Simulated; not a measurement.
# TiSi3: one candidate structure, part 2 of 2

Where does TiSi3 go from the start given, AlF3 type (R-3c, No. 167)?

DFT PBE, scalar-relativistic, plane waves, PAW. Earlier steps stand in the parts before.

## (4) Relaxing cell and atoms

input.yaml

```yaml
crystal:
  lattice:
    - [2.5053285942, 1.4464521383, 4.2204992553]
    - [-2.5053285942, 1.4464521383, 4.2204992553]
    - [0.0, -2.8929042765, 4.2204992553]
  atoms:
    - { symbol: Ti, position: [0.0, 0.0, 0.0] }
    - { symbol: Si, position: [0.0, 0.5, 0.0] }
    - { symbol: Si, position: [0.0, 0.0, 0.5] }
    - { symbol: Si, position: [0.5, 0.0, 0.0] }
basis:
  ecutwfc: 420
kpoints:
  mp_grid: { grid: [12, 12, 12] }
hamiltonian:
  xc: pbe
scf:
  occupations: { method: gaussian, width: 0.1 }
output:
  forces: true
  stress: true
  eigenvalues: true
relax:
  adjacent_minimum: "off"
  f_tol: 0.01
  max_steps: 80
  cell: { stress_tol: 0.05 }
```

The run is started by

```
dft run input.yaml --threads 1 --pin off --max-ram 2560MiB --backend cpu --events-out ev --progress --plain --runs-dir out
```

Output (excerpt; [...] marks lines left out):

```text
Warning: RAYON_NUM_THREADS=1 ignored (pool sized by the plan → 1); use --threads N
[...]
Pseudopotentials: kind: paw
Pseudopotential: Ti, paw, valence charge 12, recommended cutoff 420 eV (normal), Ti.paw
Pseudopotential: Si, paw, valence charge 4, recommended cutoff 420 eV (normal), Si.paw
Functional definition: PBE
[...]
Crystal: 4 atoms, lattice volume = 91.766 Å³
Basis set: ecut = 420 eV, 1815 PW (Γ), exchange–correlation on 72×72×72 points (8 copies of the dense FFT grid, shifted against one another)
Bands: 16, of which v1, the nominal top of the filled ones, is band 12 counted from 1 (11 counted from 0)
Symmetry: 12 space group operations
Space group: R-3m (ITA 166), of the structure as read, at distance tolerance 4.5e-5 Å
k-points: 189 of 1728
[...]
SCF iter   1: F=—  HF=-4404.971099 eV  |F-HF|=—  |Δ(HF+E_count)|=         —  Δρ=3.48e-3  dr2=8.45e-3  ethr=1.77e-3  ⟨swp⟩=6.0  Hψ=17826  notcnv=0
[...]
        0.000000       0.045598      -0.000000
       -0.000000      -0.000000       0.024900
  P = ⅓ Tr σ = 0.0387 GPa (0.387 kbar)
--- Band table (eV; the first three rows and the last of 189) ---
  k-point 0: bands = ["-51.3076", "-27.6559", "-27.6559", "-27.4631", "-5.4196", "0.6255", "1.2981", "1.2981", "3.8365", "3.8631", "3.8631", "5.1305", "6.2252", "6.2252", "7.5750", "7.5750"]
[...]
--- Relaxed structure (3 steps of the walk, 3 accepted, 1 SCFs on fresh bases) ---
  F+E_penalty+E_count = -4404.97506506 eV   max|allowed force component| = 3.410e-30 eV/Å   (the final SCF, on the basis selected at the relaxed cell)
  cell:  # Å, volume = 91.6145 Å³
    - [2.4968734708738167, 1.4415705705581852, 4.242095917972535]
    - [-2.4968734708738167, 1.4415705705581852, 4.242095917972535]
    - [-1.0655324855042454e-34, -2.8831411410661145, 4.242095917989612]
  atoms:
    - { symbol: Ti, position: [1.725990090143312e-36, -4.880313170000888e-36, 5.531028895961942e-36] }
    - { symbol: Si, position: [0.0, 0.5, 0.0] }
    - { symbol: Si, position: [0.0, 0.0, 0.5] }
    - { symbol: Si, position: [0.5, 0.0, 0.0] }
```

It took 19 s on 1 thread of AMD EPYC 9R45 (Zen 5), shared host; peak memory 0.63 GiB.

Relaxation path:

```csv
step,energy from step 1 (eV/cell),largest force component (eV/Å),pressure (GPa),volume (Å³)
1,0.0000,0.0000,0.08,91.77
2,-0.0010,0.0000,-0.10,91.88
3,-0.0013,0.0000,0.04,91.61
4,-0.0013,0.0000,0.04,91.61
```

Step 1 is the start. Step 4 repeats the geometry before it on a plane-wave basis chosen anew for that cell, so its energy need not be comparable with the rows above.

Lengths and angles in the start's conventional setting:

|  | before | after | change |
| --- | --- | --- | --- |
| a (Å) | 5.011 | 4.994 | -0.3 % |
| b (Å) | 5.011 | 4.994 | -0.3 % |
| c (Å) | 12.661 | 12.726 | +0.5 % |
| volume (Å³/atom) | 22.94 | 22.90 | -0.2 % |
| shortest distance (Å) | 2.505 | 2.497 | -0.3 % |
| space group (0.01 Å) | R-3m | R-3m | same |

The run keeps the 12 symmetry operations of the start, so it could not have lowered the symmetry.

## (5) Results

What follows sums up all 2 parts. Changes of volume or cell count from the first structure of part 1.

Formation energies count from the elements, computed with the same settings in runs not shown here.

```
                          quantity                                                                        value
               cell (conventional)  a = 4.994 Å, b = 4.994 Å, c = 12.726 Å, α = 90.00°, β = 90.00°, γ = 120.00°
                       space group                                                               R-3m (No. 166)
                            volume                                                                22.90 Å³/atom
                   gap on the mesh                                                                 none (metal)
formation energy from the elements                                                               +0.531 eV/atom
```

**Reading.** The structure ended in another space group than at the start: R-3c to R-3m. The formation energy of +0.53 eV/atom is positive, so the elements lie lower than this structure; another structure of the compound can lie lower.
